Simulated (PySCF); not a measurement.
# C2H10SSi3: a tour of settings

Aim: see how C2H10SSi3 (`CC(=S)[SiH]([SiH3])[SiH3]`) answers to the choice of functional, basis, grid and SCF options, and what happens with inputs that are wrong on purpose.

The runs use PySCF 2.14.0, with density-fitted response routines of our own; the level of theory stands in each step. All values are computed, except where a source is named. Atoms count from 0, in the outputs and in this text.

## 1. The starting structure

16 atoms, charge 0, multiplicity 1; geometry from: GFN2-xTB.

Bonds of the start (Å): C0–C1 1.49, C1–S2 1.63, C1–Si3 1.90, Si3–Si4 2.33, Si3–Si5 2.33, C0–H6 1.09, C0–H7 1.09, C0–H8 1.09, Si3–H9 1.48, Si4–H10 1.47, Si4–H11 1.46, Si4–H12 1.47, Si5–H13 1.46, Si5–H14 1.47, Si5–H15 1.47.

## 2. TDDFT and polarisability: BP86/3-21G

The job: settings as JSON, then the geometry in Å.

```
{"job": {"kind": "uv", "xc": "BP86", "basis": "3-21G", "nstates": 3, "ntriplets": 2, "tda": true, "scf": {"guess": "huckel"}}, "charge": 0, "multiplicity": 1}
C      2.065181    -1.497189    -0.174906
C      0.858041    -0.927519     0.477212
S      0.416570    -1.405162     1.977011
Si    -0.202393     0.369492    -0.418875
Si    -2.306964    -0.580784    -0.714824
Si    -0.030269     2.346221     0.799580
H      1.785110    -1.952541    -1.125376
H      2.550793    -2.240070     0.455131
H      2.770790    -0.696024    -0.398928
H      0.492889     0.507114    -1.721500
H     -2.312761    -1.664737    -1.701828
H     -2.840967    -1.120809     0.533181
H     -3.234000     0.446575    -1.198298
H     -0.147492     2.117829     2.237771
H      1.234127     3.051735     0.569033
H     -1.106253     3.254812     0.394203
```

With the program's defaults for keys left out, this is: TDA BP86/3-21G, vertical, gas phase, core orbitals frozen in the response.

Started as:

```
$ OMP_NUM_THREADS=1 python probes_run.py task.json out
```

The driver reads the jobs from task.json and runs them one after another.

Standard output:

```text
final grid: 123664 points
cycle   1  E = -1332.9235396923  dE =  6.370e+00  |g| = 5.144e+00  |ddm| = 1.184e+01
cycle   2  E = -1311.9529304659  dE =  2.097e+01  |g| = 3.773e+00  |ddm| = 3.090e+01
cycle   3  E = -1280.6365250954  dE =  3.132e+01  |g| = 9.307e+00  |ddm| = 4.215e+01
cycle   4  E = -1299.3627722615  dE = -1.873e+01  |g| = 9.095e+00  |ddm| = 1.527e+01
cycle   5  E = -1299.3703077305  dE = -7.535e-03  |g| = 9.096e+00  |ddm| = 2.110e-02
cycle   6  E = -1299.3607641845  dE =  9.544e-03  |g| = 9.132e+00  |ddm| = 1.621e+00
cycle   7  E = -1298.0377358974  dE =  1.323e+00  |g| = 9.217e+00  |ddm| = 2.542e+00
cycle   8  E = -1298.1445916792  dE = -1.069e-01  |g| = 9.211e+00  |ddm| = 1.589e-01
cycle   9  E = -1297.7126866280  dE =  4.319e-01  |g| = 9.222e+00  |ddm| = 7.317e-01
cycle  10  E = -1282.7259012312  dE =  1.499e+01  |g| = 9.632e+00  |ddm| = 1.481e+01
[... 60 cycles left out ...]
cycle  71  E = -1282.9851640878  dE = -7.349e-02  |g| = 8.885e+00  |ddm| = 3.404e-01
cycle  72  E = -1281.4583306737  dE =  1.527e+00  |g| = 8.860e+00  |ddm| = 2.485e+00
cycle  73  E = -1281.7754351565  dE = -3.171e-01  |g| = 8.793e+00  |ddm| = 8.097e-01
cycle  74  E = -1273.6882843138  dE =  8.087e+00  |g| = 5.057e+00  |ddm| = 3.969e+01
cycle  75  E = -1278.7465733862  dE = -5.058e+00  |g| = 8.916e+00  |ddm| = 3.880e+01
cycle  76  E = -1280.0614964966  dE = -1.315e+00  |g| = 8.858e+00  |ddm| = 2.759e+00
cycle  77  E = -1280.5707550993  dE = -5.093e-01  |g| = 8.876e+00  |ddm| = 1.931e+00
cycle  78  E = -1279.3853679530  dE =  1.185e+00  |g| = 8.892e+00  |ddm| = 1.704e+00
cycle  79  E = -1279.6022948088  dE = -2.169e-01  |g| = 8.906e+00  |ddm| = 5.253e-01
cycle  80  E = -1280.2590605707  dE = -6.568e-01  |g| = 8.868e+00  |ddm| = 7.464e-01
SCF not converged, last energy = -1280.2590605707
```

Wall time 38 s (1 thread of Arm Neoverse V2, shared host).

Diagnosis: After 80 cycles the gradient is still 8.9e+00. Numbers printed on the way are no properties of the molecule.

## 3. Shielding tensors: LC-wPBE/pcSseg-1

Settings changed since step 2:

```diff
@@ -1,2 +1,2 @@
-{"job": {"kind": "uv", "xc": "BP86", "basis": "3-21G", "nstates": 3, "ntriplets": 2, "tda": true, "scf": {"guess": "huckel"}}, "charge": 0, "multiplicity": 1}
+{"job": {"kind": "nmr", "xc": "LC-wPBE", "basis": "pcSseg-1", "pop": false}, "charge": 0, "multiplicity": 1}
 C      2.065181    -1.497189    -0.174906
```

With the program's defaults for keys left out, this is: GIAO LC-wPBE/pcSseg-1 NMR shielding, non-relativistic, gas phase.

Standard output:

```text
coarse grid: 14872 points
cycle   1  E = -1348.2213546776  dE =  2.941e-01  |g| = 4.650e-01  |ddm| = 3.578e+00
cycle   2  E = -1348.2332469609  dE = -1.189e-02  |g| = 5.488e-01  |ddm| = 1.206e+00
cycle   3  E = -1348.3064561718  dE = -7.321e-02  |g| = 5.595e-02  |ddm| = 6.069e-01
cycle   4  E = -1348.3079750154  dE = -1.519e-03  |g| = 2.758e-02  |ddm| = 1.510e-01
cycle   5  E = -1348.3082984591  dE = -3.234e-04  |g| = 6.858e-03  |ddm| = 6.308e-02
cycle   6  E = -1348.3083373790  dE = -3.892e-05  |g| = 3.251e-03  |ddm| = 2.462e-02
cycle   7  E = -1348.3083461116  dE = -8.733e-06  |g| = 1.107e-03  |ddm| = 1.326e-02
final grid: 123664 points
cycle   8  E = -1348.3652446013  dE = -4.626e-05  |g| = 8.565e-03  |ddm| = 3.029e-02
cycle   9  E = -1348.3652451931  dE = -5.919e-07  |g| = 6.689e-03  |ddm| = 1.028e-02
cycle  10  E = -1348.3652533058  dE = -8.113e-06  |g| = 1.403e-03  |ddm| = 7.154e-03
cycle  11  E = -1348.3652538287  dE = -5.229e-07  |g| = 3.004e-04  |ddm| = 1.442e-03
cycle  12  E = -1348.3652538797  dE = -5.099e-08  |g| = 1.158e-04  |ddm| = 8.121e-04
cycle  13  E = -1348.3652538884  dE = -8.635e-09  |g| = 3.884e-05  |ddm| = 3.476e-04
cycle  14  E = -1348.3652539001  dE = -1.178e-08  |g| = 6.085e-06  |ddm| = 1.845e-04
cycle  15  E = -1348.3652539002  dE = -2.865e-11  |g| = 1.978e-06  |ddm| = 2.521e-05
converged SCF energy = -1348.3652539002

GIAO shielding tensors (ppm)
atom      isotropic    diamagn.    paramagn.     s11        s22        s33       span
  0 C      135.743     247.233    -111.490    101.020    124.933    181.276     80.256
  1 C     -164.124     265.479    -429.603   -396.608   -271.504    175.739    572.347
  2 S    -1032.032    1058.949   -2090.981  -3011.019   -725.187    640.110   3651.129
  3 Si     429.363     883.081    -453.718    393.819    403.539    490.732     96.913
  4 Si     457.945     879.874    -421.929    430.511    463.770    479.554     49.043
  5 Si     457.656     879.854    -422.198    426.584    466.356    480.029     53.445
  6 H       28.073      29.561      -1.488     25.059     28.771     30.388      5.329
  7 H       28.235      29.621      -1.386     25.069     27.322     32.315      7.246
  8 H       28.129      29.492      -1.362     25.132     28.735     30.520      5.388
  9 H       26.826      31.562      -4.736     23.818     25.617     31.043      7.225
 10 H       28.291      29.025      -0.734     24.513     26.448     33.913      9.400
 11 H       28.376      29.178      -0.802     24.564     26.911     33.654      9.090
 12 H       28.408      28.941      -0.533     25.164     26.066     33.994      8.830
 13 H       28.417      29.185      -0.768     24.632     26.996     33.622      8.990
 14 H       28.232      28.980      -0.747     24.413     26.376     33.908      9.495
 15 H       28.389      28.942      -0.553     25.090     26.181     33.897      8.807
```

Wall time 35 s (1 thread of Arm Neoverse V2, shared host); peak memory 0.94 GiB.

The references, computed at this level on geometries of the same kind, shield at (ppm): ¹H TMS 31.78, ¹³C TMS 191.0, ²⁹Si TMS 356.7. Their shielding less the atom's gives the shift. The references are single molecules in the gas phase. Atoms listed in one row are averaged.

```
                       atoms                              environment  σ (ppm)  δ (ppm)
                          C1                      thiocarbonyl carbon   -164.1    355.1
                          C0                            methyl carbon    135.7     55.3
                          H9  hydrogen on a silicon bonded to C, 2 Si    26.83     4.95
                  H6, H7, H8              hydrogen on a methyl carbon    28.15     3.63
H10, H11, H12, H13, H14, H15       hydrogen on a silicon bonded to Si    28.35     3.43
                          S2                            thione sulfur    -1032        –
                         Si3             silicon bonded to C, 2 Si, H    429.4    -72.6
                    Si4, Si5                silicon bonded to Si, 3 H    457.8   -101.1
```

## 4. NMR shieldings: LDA/pcSseg-0

Settings changed since step 3:

```diff
@@ -1,2 +1,2 @@
-{"job": {"kind": "nmr", "xc": "LC-wPBE", "basis": "pcSseg-1", "pop": false}, "charge": 0, "multiplicity": 1}
+{"job": {"kind": "nmr", "xc": "LDA", "basis": "pcSseg-0", "pop": true, "scf": {"conv": 1e-11}}, "charge": 0, "multiplicity": 1}
 C      2.065181    -1.497189    -0.174906
```

Method: GIAO LDA/pcSseg-0 NMR shielding, non-relativistic, gas phase.

Standard output:

```text
final grid: 123664 points
cycle   1  E = -1341.6156005951  dE =  4.415e-02  |g| = 3.514e-01  |ddm| = 4.124e+00
cycle   2  E = -1341.5346757567  dE =  8.092e-02  |g| = 5.994e-01  |ddm| = 1.642e+00
cycle   3  E = -1341.6282701717  dE = -9.359e-02  |g| = 2.759e-01  |ddm| = 1.281e+00
cycle   4  E = -1341.6507440288  dE = -2.247e-02  |g| = 4.990e-02  |ddm| = 4.337e-01
cycle   5  E = -1341.6514715063  dE = -7.275e-04  |g| = 5.378e-03  |ddm| = 8.616e-02
cycle   6  E = -1341.6514812190  dE = -9.713e-06  |g| = 2.114e-03  |ddm| = 1.638e-02
cycle   7  E = -1341.6514828030  dE = -1.584e-06  |g| = 3.684e-04  |ddm| = 4.856e-03
cycle   8  E = -1341.6514828616  dE = -5.862e-08  |g| = 8.178e-05  |ddm| = 9.696e-04
cycle   9  E = -1341.6514828645  dE = -2.863e-09  |g| = 2.437e-05  |ddm| = 2.499e-04
cycle  10  E = -1341.6514828646  dE = -1.596e-10  |g| = 5.616e-06  |ddm| = 4.585e-05
cycle  11  E = -1341.6514828647  dE = -1.364e-11  |g| = 2.213e-06  |ddm| = 1.515e-05
cycle  12  E = -1341.6514828646  dE =  3.638e-12  |g| = 3.693e-07  |ddm| = 5.333e-06
converged SCF energy = -1341.6514828646

GIAO shielding tensors (ppm)
atom      isotropic    diamagn.    paramagn.     s11        s22        s33       span
  0 C      129.818     249.292    -119.474     90.527    116.939    181.987     91.460
  1 C     -141.312     266.996    -408.308   -337.145   -246.421    159.628    496.772
  2 S    -1070.117    1056.030   -2126.147  -3191.248   -639.380    620.277   3811.525
  3 Si     435.894     882.551    -446.657    388.956    394.274    524.452    135.496
  4 Si     471.364     880.707    -409.343    424.554    468.365    521.171     96.617
  5 Si     472.282     880.694    -408.412    421.389    473.051    522.406    101.017
  6 H       28.634      29.585      -0.951     25.375     28.617     31.910      6.535
  7 H       29.182      31.370      -2.188     26.524     27.239     33.783      7.258
  8 H       28.697      29.536      -0.839     25.432     28.690     31.970      6.538
  9 H       26.799      30.599      -3.799     22.724     25.869     31.805      9.081
 10 H       29.172      28.948       0.224     25.158     27.352     35.006      9.848
 11 H       29.464      28.702       0.762     25.540     27.954     34.900      9.360
 12 H       29.407      28.859       0.548     25.567     27.067     35.588     10.022
 13 H       29.515      28.738       0.777     25.600     28.014     34.931      9.331
 14 H       29.107      28.936       0.171     25.070     27.252     34.998      9.927
 15 H       29.374      28.856       0.518     25.492     27.170     35.459      9.966
```

Wall time 8.7 s (1 thread of Arm Neoverse V2, shared host).

In short: σ C1 -141.3, C0 129.8, S2 -1070, Si3 435.9, H9 26.80, H6 28.84 ppm (means over like atoms).

## 5. NMR shieldings: OPBE/pcSseg-0

Settings changed since step 4:

```diff
@@ -1,2 +1,2 @@
-{"job": {"kind": "nmr", "xc": "LDA", "basis": "pcSseg-0", "pop": true, "scf": {"conv": 1e-11}}, "charge": 0, "multiplicity": 1}
+{"job": {"kind": "nmr", "xc": "OPBE", "basis": "pcSseg-0", "pop": true, "scf": {"diis": false, "max_cycle": 99}}, "charge": 0, "multiplicity": 1}
 C      2.065181    -1.497189    -0.174906
```

Method: GIAO OPBE/pcSseg-0 NMR shielding, non-relativistic, gas phase.

Standard output:

```text
final grid: 123664 points
cycle   1  E = -1346.9680142079  dE =  3.898e-02  |g| = 3.212e-01  |ddm| = 4.138e+00
cycle   2  E = -1346.8557815289  dE =  1.122e-01  |g| = 6.563e-01  |ddm| = 1.781e+00
cycle   3  E = -1346.4473096718  dE =  4.085e-01  |g| = 1.231e+00  |ddm| = 3.172e+00
cycle   4  E = -1342.8695104415  dE =  3.578e+00  |g| = 3.017e+00  |ddm| = 1.060e+01
cycle   5  E = -1334.2746275984  dE =  8.595e+00  |g| = 4.083e+00  |ddm| = 2.531e+01
cycle   6  E = -1318.5022262759  dE =  1.577e+01  |g| = 6.928e+00  |ddm| = 3.937e+01
cycle   7  E = -1250.0902197815  dE =  6.841e+01  |g| = 6.568e+00  |ddm| = 7.480e+01
cycle   8  E = -1292.3443547879  dE = -4.225e+01  |g| = 6.094e+00  |ddm| = 1.231e+02
cycle   9  E = -1178.3600710618  dE =  1.140e+02  |g| = 6.684e+00  |ddm| = 1.264e+02
cycle  10  E = -1173.3298575943  dE =  5.030e+00  |g| = 7.448e+00  |ddm| = 1.488e+02
[... 79 cycles left out ...]
cycle  90  E = -1025.1534648465  dE = -1.075e+02  |g| = 4.902e+00  |ddm| = 3.123e+02
cycle  91  E = -917.6131667429  dE =  1.075e+02  |g| = 8.032e+00  |ddm| = 3.123e+02
cycle  92  E = -1025.1534648465  dE = -1.075e+02  |g| = 4.902e+00  |ddm| = 3.123e+02
cycle  93  E = -917.6131667429  dE =  1.075e+02  |g| = 8.032e+00  |ddm| = 3.123e+02
cycle  94  E = -1025.1534648465  dE = -1.075e+02  |g| = 4.902e+00  |ddm| = 3.123e+02
cycle  95  E = -917.6131667429  dE =  1.075e+02  |g| = 8.032e+00  |ddm| = 3.123e+02
cycle  96  E = -1025.1534648465  dE = -1.075e+02  |g| = 4.902e+00  |ddm| = 3.123e+02
cycle  97  E = -917.6131667429  dE =  1.075e+02  |g| = 8.032e+00  |ddm| = 3.123e+02
cycle  98  E = -1025.1534648465  dE = -1.075e+02  |g| = 4.902e+00  |ddm| = 3.123e+02
cycle  99  E = -917.6131667429  dE =  1.075e+02  |g| = 8.032e+00  |ddm| = 3.123e+02
SCF not converged, last energy = -917.6131667429
```

Run time: 49 s. Hardware: 1 thread of Arm Neoverse V2, shared host.

**What went wrong.** The SCF swings between two densities 107.54 Eh apart: plain iteration without DIIS overshoots. The remedy is to turn DIIS on. Numbers printed on the way are no properties of the molecule.

## 6. Excited states and response: PBE0/6-31G

Settings changed since step 5:

```diff
@@ -1,2 +1,2 @@
-{"job": {"kind": "nmr", "xc": "OPBE", "basis": "pcSseg-0", "pop": true, "scf": {"diis": false, "max_cycle": 99}}, "charge": 0, "multiplicity": 1}
+{"job": {"kind": "uv", "xc": "PBE0", "basis": "6-31G", "nstates": 1, "ntriplets": 0, "tda": false, "scf": {"max_cycle": 52}}, "charge": -1, "multiplicity": 1}
 C      2.065181    -1.497189    -0.174906
```

Method: PBE0/6-31G.

Standard output:

```text
RuntimeError: Electron number 81 and spin 0 are not consistent
Note mol.spin = 2S = Nalpha - Nbeta, not 2S+1
```


Diagnosis: Charge and multiplicity don't fit the number of electrons: an even count needs an odd multiplicity, and the reverse. The remedy is to mend the charge or the multiplicity.

## 7. Side by side: NMR shifts

Shifts (ppm), means over like atoms, with basis size and wall time:

```
             run     C1    C0    H9    H6   H10     Si3     Si4  functions   time
LC-wPBE/pcSseg-1  355.1  55.3  4.95  3.63  3.43   -72.6  -101.1        180   35 s
    LDA/pcSseg-0  333.9  62.8  5.91  3.87  3.37  -123.2  -159.2         90  8.7 s
```

## 8. Summary of results

| quantity | value |
| --- | --- |
| ¹³C shifts against TMS (LC-wPBE/pcSseg-1) | 355.1, 55.3 ppm |
| ¹H shifts against TMS (LC-wPBE/pcSseg-1) | 4.95, 3.63, 3.43 ppm |
| ²⁹Si shifts against TMS (LC-wPBE/pcSseg-1) | -72.6, -101.1 ppm |
| shieldings of S (LC-wPBE/pcSseg-1) | S2 -1032.0 ppm |
| range of the shift of Si4 | -159.2 to -101.1 ppm |
| property runs in this session | 5, of which 3 failed and 0 gave unsound results |

In words: Single values in the summary come from the first run of each kind that ended normally (LC-wPBE/pcSseg-1), which need not be the best level. C1 (thiocarbonyl carbon) lies farthest downfield among carbon, at 355.1 ppm; the small n→π* gap of C=S deshields it strongly. At LC-wPBE/pcSseg-1: The largest span, 3651 ppm, is at S2, where the paramagnetic term is -2091 ppm. Among the atoms with a shift in every run: Across the 2 runs the shift of Si4 (with its like atoms) moves most, between -159.2 (LDA/pcSseg-0) and -101.1 ppm (LC-wPBE/pcSseg-1). Most of that comes from the computed reference, not from the atom's own shielding.
